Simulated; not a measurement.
# Monolayer of MoTe2, 75 atoms, part 2 of 3

unnamed code, PAW.

## 3. HSE06 on the same atoms

Contents of in.yaml:

```yaml
crystal:
  lattice:
    - [17.454595, 0.000000, 0.000000]
    - [-8.727298, 15.116123, 0.000000]
    - [0.000000, 0.000000, 18.000000]
  atoms:
    - { symbol: Mo, position: [0.066667, 0.133333, 0.500000] }
    - { symbol: Mo, position: [0.066667, 0.333333, 0.500000] }
    - { symbol: Mo, position: [0.066667, 0.533333, 0.500000] }
    - { symbol: Mo, position: [0.066667, 0.733333, 0.500000] }
    - { symbol: Mo, position: [0.066667, 0.933333, 0.500000] }
    - { symbol: Mo, position: [0.266667, 0.133333, 0.500000] }
    - { symbol: Mo, position: [0.266667, 0.333333, 0.500000] }
    - { symbol: Mo, position: [0.266667, 0.533333, 0.500000] }
    - { symbol: Mo, position: [0.266667, 0.733333, 0.500000] }
    - { symbol: Mo, position: [0.266667, 0.933333, 0.500000] }
    - { symbol: Mo, position: [0.466667, 0.133333, 0.500000] }
    - { symbol: Mo, position: [0.466667, 0.333333, 0.500000] }
    - { symbol: Mo, position: [0.466667, 0.533333, 0.500000] }
    - { symbol: Mo, position: [0.466667, 0.733333, 0.500000] }
    - { symbol: Mo, position: [0.466667, 0.933333, 0.500000] }
    - { symbol: Mo, position: [0.666667, 0.133333, 0.500000] }
    - { symbol: Mo, position: [0.666667, 0.333333, 0.500000] }
    - { symbol: Mo, position: [0.666667, 0.533333, 0.500000] }
    - { symbol: Mo, position: [0.666667, 0.733333, 0.500000] }
    - { symbol: Mo, position: [0.666667, 0.933333, 0.500000] }
    - { symbol: Mo, position: [0.866667, 0.133333, 0.500000] }
    - { symbol: Mo, position: [0.866667, 0.333333, 0.500000] }
    - { symbol: Mo, position: [0.866667, 0.533333, 0.500000] }
    - { symbol: Mo, position: [0.866667, 0.733333, 0.500000] }
    - { symbol: Mo, position: [0.866667, 0.933333, 0.500000] }
    - { symbol: Te, position: [0.133333, 0.066667, 0.600186] }
    - { symbol: Te, position: [0.133333, 0.266667, 0.600186] }
    - { symbol: Te, position: [0.133333, 0.466667, 0.600186] }
    - { symbol: Te, position: [0.133333, 0.666667, 0.600186] }
    - { symbol: Te, position: [0.133333, 0.866667, 0.600186] }
    - { symbol: Te, position: [0.333333, 0.066667, 0.600186] }
    - { symbol: Te, position: [0.333333, 0.266667, 0.600186] }
    - { symbol: Te, position: [0.333333, 0.466667, 0.600186] }
    - { symbol: Te, position: [0.333333, 0.666667, 0.600186] }
    - { symbol: Te, position: [0.333333, 0.866667, 0.600186] }
    - { symbol: Te, position: [0.533333, 0.066667, 0.600186] }
    - { symbol: Te, position: [0.533333, 0.266667, 0.600186] }
    - { symbol: Te, position: [0.533333, 0.466667, 0.600186] }
    - { symbol: Te, position: [0.533333, 0.666667, 0.600186] }
    - { symbol: Te, position: [0.533333, 0.866667, 0.600186] }
    - { symbol: Te, position: [0.733333, 0.066667, 0.600186] }
    - { symbol: Te, position: [0.733333, 0.266667, 0.600186] }
    - { symbol: Te, position: [0.733333, 0.466667, 0.600186] }
    - { symbol: Te, position: [0.733333, 0.666667, 0.600186] }
    - { symbol: Te, position: [0.733333, 0.866667, 0.600186] }
    - { symbol: Te, position: [0.933333, 0.066667, 0.600186] }
    - { symbol: Te, position: [0.933333, 0.266667, 0.600186] }
    - { symbol: Te, position: [0.933333, 0.466667, 0.600186] }
    - { symbol: Te, position: [0.933333, 0.666667, 0.600186] }
    - { symbol: Te, position: [0.933333, 0.866667, 0.600186] }
    - { symbol: Te, position: [0.133333, 0.066667, 0.399814] }
    - { symbol: Te, position: [0.133333, 0.266667, 0.399814] }
    - { symbol: Te, position: [0.133333, 0.466667, 0.399814] }
    - { symbol: Te, position: [0.133333, 0.666667, 0.399814] }
    - { symbol: Te, position: [0.133333, 0.866667, 0.399814] }
    - { symbol: Te, position: [0.333333, 0.066667, 0.399814] }
    - { symbol: Te, position: [0.333333, 0.266667, 0.399814] }
    - { symbol: Te, position: [0.333333, 0.466667, 0.399814] }
    - { symbol: Te, position: [0.333333, 0.666667, 0.399814] }
    - { symbol: Te, position: [0.333333, 0.866667, 0.399814] }
    - { symbol: Te, position: [0.533333, 0.066667, 0.399814] }
    - { symbol: Te, position: [0.533333, 0.266667, 0.399814] }
    - { symbol: Te, position: [0.533333, 0.466667, 0.399814] }
    - { symbol: Te, position: [0.533333, 0.666667, 0.399814] }
    - { symbol: Te, position: [0.533333, 0.866667, 0.399814] }
    - { symbol: Te, position: [0.733333, 0.066667, 0.399814] }
    - { symbol: Te, position: [0.733333, 0.266667, 0.399814] }
    - { symbol: Te, position: [0.733333, 0.466667, 0.399814] }
    - { symbol: Te, position: [0.733333, 0.666667, 0.399814] }
    - { symbol: Te, position: [0.733333, 0.866667, 0.399814] }
    - { symbol: Te, position: [0.933333, 0.066667, 0.399814] }
    - { symbol: Te, position: [0.933333, 0.266667, 0.399814] }
    - { symbol: Te, position: [0.933333, 0.466667, 0.399814] }
    - { symbol: Te, position: [0.933333, 0.666667, 0.399814] }
    - { symbol: Te, position: [0.933333, 0.866667, 0.399814] }
kpoints:
  mp_grid: { grid: [1, 1, 1] }
hamiltonian:
  xc: hse06
scf:
  occupations: { method: fermi_dirac, width: 0.01 }
output:
  forces: true
  eigenvalues: true
  populations: true
  eigenstates: { kpoints: [[0, 0, 0]], e_range: [-6.0, 6.0], localisation: true }
```

The log of the run:

```text
Pseudopotentials: kind: paw
Functional definition: HSE06
  parameter a = 0.25
  parameter omega = 0.11/bohr
  exchange = pbe_x - a*pbe_x_sr(omega) + a*exact_x_sr(omega)
  correlation = pbe_c
Crystal: 75 atoms, lattice volume = 4749.224 Å³
Basis set: ecut = 420 eV, 92851 PW (Γ), exchange–correlation on 240×240×250 points (8 copies of the dense FFT grid, shifted against one another)
Bands: 690, of which v1, the nominal top of the filled ones, is band 575 counted from 1 (574 counted from 0)
Symmetry: 300 space group operations
Space group: P-6m2 (ITA 187), of the structure as read, at distance tolerance 1.7e-4 Å
k-points: 1
Non-local potential: Mo, projectors of the file, l = 0: 3, l = 1: 2, l = 2: 2, l = 3: 1
Non-local potential: Te, projectors of the file, l = 0: 2, l = 1: 2, l = 2: 2, l = 3: 2
PAW form: soft (Blöchl's): semilocal exchange-correlation on the pseudo side does not see the compensation charge
PAW frozen core: Mo, regenerated for the run's functional, and the local potential with it (the file was generated under x = pbe(κ = 0.804, μ = 0.2195149727645171), c = pbe(β = 0.06672455060314922))
PAW frozen core: Te, regenerated for the run's functional, and the local potential with it (the file was generated under x = pbe(κ = 0.804, μ = 0.2195149727645171), c = pbe(β = 0.06672455060314922))
PAW one-centre angular grid: Mo, 590 points (default); XC on 64 Gauss nodes
PAW one-centre angular grid: Te, 590 points (default); XC on 64 Gauss nodes
Initial density: superposition of atomic densities (neutral atoms: chi_scale 0, normalization atom), corrected by the library's trained network
Initial wavefunctions: pseudopotential atomic-orbital guess
Functional: x = pbe(κ = 0.804, μ = 0.2195149727645171), c = pbe(β = 0.06672455060314922), warm-up for x = pbe(κ = 0.804, μ = 0.2195149727645171) + 0.25 (exact − pbe) at short range (hse, ω = 0.20786987370883472 Å⁻¹), c = pbe(β = 0.06672455060314922); HSE06 as pw.x's `hse` composes it (authors' and Libxc's form: `xc: wpbeh`)
SCF iter   1: F=—  HF=-472917.027568 eV  |F-HF|=—  |Δ(HF+E_count)|=         —  Δρ=3.14e-3  dr2=1.79e-1  ethr=1.77e-3  ⟨swp⟩=14.0  Hψ=2775  notcnv=0
preconditioner: auto → none  [insulator: Δε(μ)=1.415 eV  Ē_g=7.142 eV  σ=0.010 eV  W_gap=1.00  n_scr=786 (ndim 8)  ℏωp=11.4 eV  f_vac=0.591  D(μ)=0.00/eV (n_scr^D=0)]
SCF iter   2: F=—  HF=-472917.194765 eV  |F-HF|=—  |Δ(HF+E_count)|=   1.67e-1  Δρ=1.53e-3  dr2=4.45e-2  ethr=1.55e-5  ⟨swp⟩=18.0  Hψ=2223  notcnv=0  defer=2
SCF iter   3: F=—  HF=-472917.312699 eV  |F-HF|=—  |Δ(HF+E_count)|=   1.18e-1  Δρ=1.82e-3  dr2=5.92e-1  ethr=3.87e-6  ⟨swp⟩=20.0  Hψ=2185  notcnv=3  recentre
SCF iter   4: F=—  HF=-472917.248432 eV  |F-HF|=—  |Δ(HF+E_count)|=   6.43e-2  Δρ=3.81e-4  dr2=5.43e-3  ethr=3.87e-6  ⟨swp⟩=20.0  Hψ=2021  notcnv=1
iter 5 solved again at ethr=1.25e-8 eV; its pass at ethr=4.72e-7 eV (dr2=1.44e-4 eV) is discarded
SCF iter   5: F=-472917.252166 eV  HF=-472917.252132 eV  |F-HF|=3.41e-5  |Δ(HF+E_count)|=   3.70e-3  Δρ=6.65e-5  dr2=1.36e-4  ethr=1.25e-8  ⟨swp⟩=20.0  Hψ=3338  notcnv=2
SCF 1 stopped early in 5 iterations: F = -472917.252166 eV  dr2 = 1.36e-4
Initial density: handed on by an earlier stage of this run
Initial wavefunctions: those handed on with the density
Functional: x = pbe(κ = 0.804, μ = 0.2195149727645171) + 0.25 (exact − pbe) at short range (hse, ω = 0.20786987370883472 Å⁻¹), c = pbe(β = 0.06672455060314922); HSE06 as pw.x's `hse` composes it (authors' and Libxc's form: `xc: wpbeh`)
Exchange kernel: α = 0.2500, screened, ω = 0.2079 Å⁻¹, Wigner–Seitz truncation, v(0) = 1039.8662 eV·Å³, q-mesh 1×1×1, nearest image of the exchange supercell L = 17.45 Å, pair-density grid 80×80×90, without the augmentation charges, whose exchange is taken in its separable form (sized by the pseudopotential files, 108×108×125 at the most), smooth part of the exact exchange by density-matrix convol [...]
Frozen-core exchange: fock
SCF iter   1: F=—  HF=-473189.596013 eV  |F-HF|=—  |Δ(HF+E_count)|=         —  Δρ=6.52e-3  dr2=4.62e0  ethr=1.19e-7  ⟨swp⟩=20.0  Hψ=3677  notcnv=0
preconditioner: auto → none  [insulator: Δε(μ)=1.858 eV  Ē_g=8.292 eV  σ=0.010 eV  W_gap=1.00  n_scr=786 (ndim 8)  ℏωp=11.4 eV  f_vac=0.591  D(μ)=0.00/eV (n_scr^D=0)]
SCF iter   2: F=—  HF=-473192.220367 eV  |F-HF|=—  |Δ(HF+E_count)|=    2.62e0  Δρ=1.19e-2  dr2=2.66e1  ethr=1.19e-7  ⟨swp⟩=14.0  Hψ=3718  notcnv=0  defer=6  recentre
SCF iter   3: F=—  HF=-473188.946726 eV  |F-HF|=—  |Δ(HF+E_count)|=    3.27e0  Δρ=2.33e-3  dr2=4.25e-1  ethr=1.19e-7  ⟨swp⟩=14.0  Hψ=3688  notcnv=0  defer=7
SCF iter   4: F=—  HF=-473189.059045 eV  |F-HF|=—  |Δ(HF+E_count)|=   1.12e-1  Δρ=1.13e-3  dr2=8.33e-2  ethr=1.19e-7  ⟨swp⟩=6.0  Hψ=2919  notcnv=0
SCF iter   5: F=—  HF=-473189.043690 eV  |F-HF|=—  |Δ(HF+E_count)|=   1.54e-2  Δρ=3.57e-4  dr2=6.97e-3  ethr=1.19e-7  ⟨swp⟩=5.0  Hψ=2143  notcnv=0
SCF iter   6: F=—  HF=-473189.058487 eV  |F-HF|=—  |Δ(HF+E_count)|=   1.48e-2  Δρ=3.73e-4  dr2=2.04e-2  ethr=1.19e-7  ⟨swp⟩=8.0  Hψ=1840  notcnv=0
SCF iter   7: F=—  HF=-473189.055434 eV  |F-HF|=—  |Δ(HF+E_count)|=   3.05e-3  Δρ=1.30e-4  dr2=2.51e-3  ethr=1.19e-7  ⟨swp⟩=6.0  Hψ=1641  notcnv=0
SCF iter   8: F=—  HF=-473189.055704 eV  |F-HF|=—  |Δ(HF+E_count)|=   2.70e-4  Δρ=2.33e-5  dr2=1.06e-4  ethr=1.19e-7  ⟨swp⟩=5.0  Hψ=1391  notcnv=0  defer=1
SCF iter   9: F=-473189.055773 eV  HF=-473189.055786 eV  |F-HF|=1.33e-5  |Δ(HF+E_count)|=   8.25e-5  Δρ=1.09e-5  dr2=3.22e-5  ethr=9.34e-10  ⟨swp⟩=6.0  Hψ=2367  notcnv=0
SCF 2 stopped early in 9 iterations: F = -473189.055773 eV  dr2 = 3.22e-5
  Residual-converged pass: ⟨swp⟩=4.0  Hψ=1372  notcnv=0  max |occ|·‖R‖ = 6.4e-6 eV (tolerance 6.7e-6 eV)  dr2=3.21e-5  dr2_onsite=4.28e-7  max |Δocc| = 0.0e0
[... from here the SCF cycle lines were not kept, up to the last twenty ...]
hybrid outer 1: dexx = +2.172e-1 eV, tail = 1.61e-3 eV
SCF iter   1: F=—  HF=-473189.052079 eV  |F-HF|=—  |Δ(HF+E_count)|=         —  Δρ=3.20e-5  dr2=9.56e-5  ethr=7.01e-7  ⟨swp⟩=8.0  Hψ=1420  notcnv=0
preconditioner: auto → none  [insulator: Δε(μ)=1.881 eV  Ē_g=8.235 eV  σ=0.010 eV  W_gap=1.00  n_scr=786 (ndim 8)  ℏωp=11.4 eV  f_vac=0.591  D(μ)=0.00/eV (n_scr^D=0)]
SCF iter   2: F=—  HF=-473189.052130 eV  |F-HF|=—  |Δ(HF+E_count)|=   5.04e-5  Δρ=4.65e-5  dr2=3.99e-4  ethr=8.12e-9  ⟨swp⟩=6.0  Hψ=1656  notcnv=0
SCF iter   3: F=—  HF=-473189.052082 eV  |F-HF|=—  |Δ(HF+E_count)|=   4.79e-5  Δρ=1.34e-5  dr2=1.17e-5  ethr=8.12e-9  ⟨swp⟩=4.0  Hψ=1427  notcnv=0
SCF iter   4: F=—  HF=-473189.052080 eV  |F-HF|=—  |Δ(HF+E_count)|=   2.13e-6  Δρ=4.98e-6  dr2=3.62e-6  ethr=1.00e-9  ⟨swp⟩=9.0  Hψ=1510  notcnv=0
SCF iter   5: F=—  HF=-473189.052079 eV  |F-HF|=—  |Δ(HF+E_count)|=   8.08e-7  Δρ=1.08e-6  dr2=7.36e-8  ethr=3.09e-10  ⟨swp⟩=10.0  Hψ=1423  notcnv=0
SCF iter   6: F=-473189.052079 eV  HF=-473189.052079 eV  |F-HF|=7.10e-9  |Δ(HF+E_count)|=   4.83e-9  Δρ=3.89e-7  dr2=9.77e-9  ethr=9.69e-12 (applied; sched 6.22e-12)  ⟨swp⟩=12.0  Hψ=1603  notcnv=0
SCF 3 converged in 6 iterations: F = -473189.052079 eV  dr2 = 9.77e-9
  Residual-converged pass: ⟨swp⟩=3.0  Hψ=1538  notcnv=0  max |occ|·‖R‖ = 2.5e-6 eV (tolerance 2.7e-6 eV)  dr2=1.06e-8  dr2_onsite=4.81e-10  max |Δocc| = 0.0e0
hybrid outer 2: dexx = +1.400e-5 eV, tail = 1.52e-7 eV, Δε = 8.55e-4 eV (about 1.67e-5 eV left of the loop's levels), ΔF = 5.44e-3 eV/Å (tail 4.65e-4)
NSCF: frozen V_eff on 1 k-points
hybrid SCF converged: 2 outer / 15 inner (+5 warm-up), last move |dexx| = 1.40e-5 eV, tail = 1.52e-7 eV
Stability not checked: this state was not tested for a lower state beside it, because the functional holds exact exchange (a hybrid, or Hartree-Fock), whose exchange loop this test does not read (fock_operator; see scf.lower_state_search)
Free energy (F): -473189.052078 eV
Harris-Foulkes:  -473189.052078 eV  (|F-HF|=7.10e-9)
Internal energy: -473189.052078 eV  (E = F + TS)
E sigma→0 (E₀):  -473189.052078 eV
Fermi energy:    2.358510 eV
--- Per-component energies (eV) ---
  E_band       = -28693.770849
  E_kinetic    = 20082.008217
  E_local      = -731980.176123  (includes V_loc(G=0)·N_el)
  E_nonlocal   = -12022.414692
  E_hartree    = 365587.176960
  E_xc         = -8703.405815
  E_vxc        = -8763.774296  (∫ρ·V_xc dr)
  E_exx        = -3311.108380  (= α·E_x^exact, valence–valence)
  E_paw        = -312245.774483  (= ΣΔE_a)
  E_vpaw       = -20561.478605  (= ΣTr[D̂ρ^β])
  E_aug_tail   = -0.007950  (compensation charges beyond the density's cutoff)
  E_ewald      = 209424.666776
  E_core_change = -20.016579  (= ΣΔE_core)
  E_smearing   = -0.000000  (= −TS)
  E_closure    = -0.000009  (closes the sum)
  Σ components = -473189.052078   (vs F -473189.052078, Δ=5.82e-11)
--- Forces (eV/Å), atoms counted from 1 ---
  atom   1  Mo    -0.00000000    -0.00000000    -0.00000000
  atom   2  Mo     0.00000000     0.00000000     0.00000000
  atom   3  Mo    -0.00000000     0.00000000     0.00000000
  atom   4  Mo     0.00000000     0.00000000    -0.00000000
  atom   5  Mo     0.00000000     0.00000000    -0.00000000
  atom   6  Mo     0.00000000     0.00000000    -0.00000000
  atom   7  Mo     0.00000000     0.00000000    -0.00000000
  atom   8  Mo     0.00000000    -0.00000000    -0.00000000
  atom   9  Mo     0.00000000     0.00000000    -0.00000000
  atom  10  Mo     0.00000000     0.00000000    -0.00000000
  atom  11  Mo    -0.00000000    -0.00000000    -0.00000000
  atom  12  Mo     0.00000000     0.00000000     0.00000000
  atom  13  Mo     0.00000000     0.00000000    -0.00000000
  atom  14  Mo     0.00000000     0.00000000    -0.00000000
  atom  15  Mo    -0.00000000     0.00000000    -0.00000000
  atom  16  Mo     0.00000000     0.00000000    -0.00000000
  atom  17  Mo     0.00000000     0.00000000    -0.00000000
  atom  18  Mo     0.00000000     0.00000000    -0.00000000
  atom  19  Mo     0.00000000     0.00000000    -0.00000000
  atom  20  Mo     0.00000000     0.00000000    -0.00000000
  atom  21  Mo     0.00000000     0.00000000     0.00000000
  atom  22  Mo     0.00000000     0.00000000     0.00000000
  atom  23  Mo    -0.00000000    -0.00000000     0.00000000
  atom  24  Mo     0.00000000     0.00000000     0.00000000
  atom  25  Mo     0.00000000     0.00000000     0.00000000
  atom  26  Te     0.00000000     0.00000000    -0.13287911
  atom  27  Te    -0.00000000    -0.00000000    -0.13287911
  atom  28  Te     0.00000000    -0.00000000    -0.13287911
  atom  29  Te     0.00000000    -0.00000000    -0.13287911
  atom  30  Te     0.00000000     0.00000000    -0.13287911
  atom  31  Te     0.00000000    -0.00000000    -0.13287911
  atom  32  Te     0.00000000     0.00000000    -0.13287911
  atom  33  Te     0.00000000    -0.00000000    -0.13287911
  atom  34  Te     0.00000000    -0.00000000    -0.13287911
  atom  35  Te     0.00000000    -0.00000000    -0.13287911
  atom  36  Te     0.00000000     0.00000000    -0.13287911
  atom  37  Te     0.00000000     0.00000000    -0.13287911
  atom  38  Te     0.00000000    -0.00000000    -0.13287911
  atom  39  Te     0.00000000     0.00000000    -0.13287911
  atom  40  Te     0.00000000     0.00000000    -0.13287911
  atom  41  Te     0.00000000    -0.00000000    -0.13287911
  atom  42  Te     0.00000000    -0.00000000    -0.13287911
  atom  43  Te     0.00000000    -0.00000000    -0.13287911
  atom  44  Te     0.00000000    -0.00000000    -0.13287911
  atom  45  Te     0.00000000    -0.00000000    -0.13287911
  atom  46  Te     0.00000000    -0.00000000    -0.13287911
  atom  47  Te     0.00000000    -0.00000000    -0.13287911
  atom  48  Te     0.00000000    -0.00000000    -0.13287911
  atom  49  Te     0.00000000    -0.00000000    -0.13287911
  atom  50  Te     0.00000000    -0.00000000    -0.13287911
  atom  51  Te     0.00000000    -0.00000000     0.13287911
  atom  52  Te     0.00000000    -0.00000000     0.13287911
  atom  53  Te     0.00000000     0.00000000     0.13287911
  atom  54  Te     0.00000000    -0.00000000     0.13287911
  atom  55  Te     0.00000000    -0.00000000     0.13287911
  atom  56  Te     0.00000000    -0.00000000     0.13287911
  atom  57  Te     0.00000000    -0.00000000     0.13287911
  atom  58  Te     0.00000000     0.00000000     0.13287911
  atom  59  Te     0.00000000     0.00000000     0.13287911
  atom  60  Te     0.00000000    -0.00000000     0.13287911
  atom  61  Te     0.00000000     0.00000000     0.13287911
  atom  62  Te     0.00000000     0.00000000     0.13287911
  atom  63  Te     0.00000000     0.00000000     0.13287911
  atom  64  Te     0.00000000     0.00000000     0.13287911
  atom  65  Te     0.00000000     0.00000000     0.13287911
  atom  66  Te     0.00000000     0.00000000     0.13287911
  atom  67  Te     0.00000000    -0.00000000     0.13287911
  atom  68  Te     0.00000000     0.00000000     0.13287911
  atom  69  Te     0.00000000     0.00000000     0.13287911
  atom  70  Te     0.00000000     0.00000000     0.13287911
  atom  71  Te     0.00000000     0.00000000     0.13287911
  atom  72  Te     0.00000000     0.00000000     0.13287911
  atom  73  Te     0.00000000     0.00000000     0.13287911
  atom  74  Te     0.00000000     0.00000000     0.13287911
  atom  75  Te     0.00000000    -0.00000000     0.13287911
  max |Σ_I F_I| component: 3.61e-16 eV/Å
--- Band table (eV) ---
  k-point 0: bands = [... 563 lower levels ..., "1.1270", "1.1270", "1.1270", "1.1270", "1.1270", "1.1270", "1.4182", "1.4182", "1.4182", "1.4182", "1.4182", "1.4182", "3.2988", "3.2988", "3.2988", "3.2988", "3.2988", "3.2988", "3.5040", "3.5040", "3.5040", "3.5040", "3.5040", "3.5040", ... 103 higher levels ...]
--- Löwdin populations: 75 sites ---
  site symbol       q [e]
     0     Mo     14.0379
     1     Mo     14.0379
     2     Mo     14.0379
     3     Mo     14.0379
     4     Mo     14.0379
     5     Mo     14.0379
     6     Mo     14.0379
     7     Mo     14.0379
     8     Mo     14.0379
     9     Mo     14.0379
    10     Mo     14.0379
    11     Mo     14.0379
    12     Mo     14.0379
    13     Mo     14.0379
    14     Mo     14.0379
    15     Mo     14.0379
    16     Mo     14.0379
    17     Mo     14.0379
    18     Mo     14.0379
    19     Mo     14.0379
    20     Mo     14.0379
    21     Mo     14.0379
    22     Mo     14.0379
    23     Mo     14.0379
    24     Mo     14.0379
    25     Te     15.8719
    26     Te     15.8719
    27     Te     15.8719
    28     Te     15.8719
    29     Te     15.8719
    30     Te     15.8719
    31     Te     15.8719
    32     Te     15.8719
    33     Te     15.8719
    34     Te     15.8719
    35     Te     15.8719
    36     Te     15.8719
    37     Te     15.8719
    38     Te     15.8719
    39     Te     15.8719
    40     Te     15.8719
    41     Te     15.8719
    42     Te     15.8719
    43     Te     15.8719
    44     Te     15.8719
    45     Te     15.8719
    46     Te     15.8719
    47     Te     15.8719
    48     Te     15.8719
    49     Te     15.8719
    50     Te     15.8719
    51     Te     15.8719
    52     Te     15.8719
    53     Te     15.8719
    54     Te     15.8719
    55     Te     15.8719
    56     Te     15.8719
    57     Te     15.8719
    58     Te     15.8719
    59     Te     15.8719
    60     Te     15.8719
    61     Te     15.8719
    62     Te     15.8719
    63     Te     15.8719
    64     Te     15.8719
    65     Te     15.8719
    66     Te     15.8719
    67     Te     15.8719
    68     Te     15.8719
    69     Te     15.8719
    70     Te     15.8719
    71     Te     15.8719
    72     Te     15.8719
    73     Te     15.8719
    74     Te     15.8719
  spilling = 0.004747 (of n_electrons = 1150.000000)
```

Wall time 4.2 min (1 × data-centre GPU with 8 threads, shared host); peak host memory 16 GiB.

Spacing of the frontier levels at the Γ point alone: 1.88 eV (1.418 to 3.299 eV).

Frontier states and how far they spread:

| level (eV) | spin | filling | atoms sharing it | main element | its share | largest atom |
| --- | --- | --- | --- | --- | --- | --- |
| 0.00 | both | 2.00 | 35.4 | Mo | 0.71 | – |
| 0.00 | both | 2.00 | 35.9 | Mo | 0.71 | – |
| 0.00 | both | 2.00 | 35.9 | Mo | 0.71 | – |
| 0.00 | both | 2.00 | 36.0 | Mo | 0.71 | – |
| 0.00 | both | 2.00 | 36.6 | Mo | 0.71 | – |
| 0.00 | both | 2.00 | 39.7 | Mo | 0.71 | – |
| 1.88 | both | 0.00 | 53.2 | Mo | 0.58 | – |
| 1.88 | both | 0.00 | 54.8 | Mo | 0.58 | – |

The top filled level lies 5.36 eV and the lowest empty level 3.48 eV below the vacuum level.

[end of part 2 of 3]
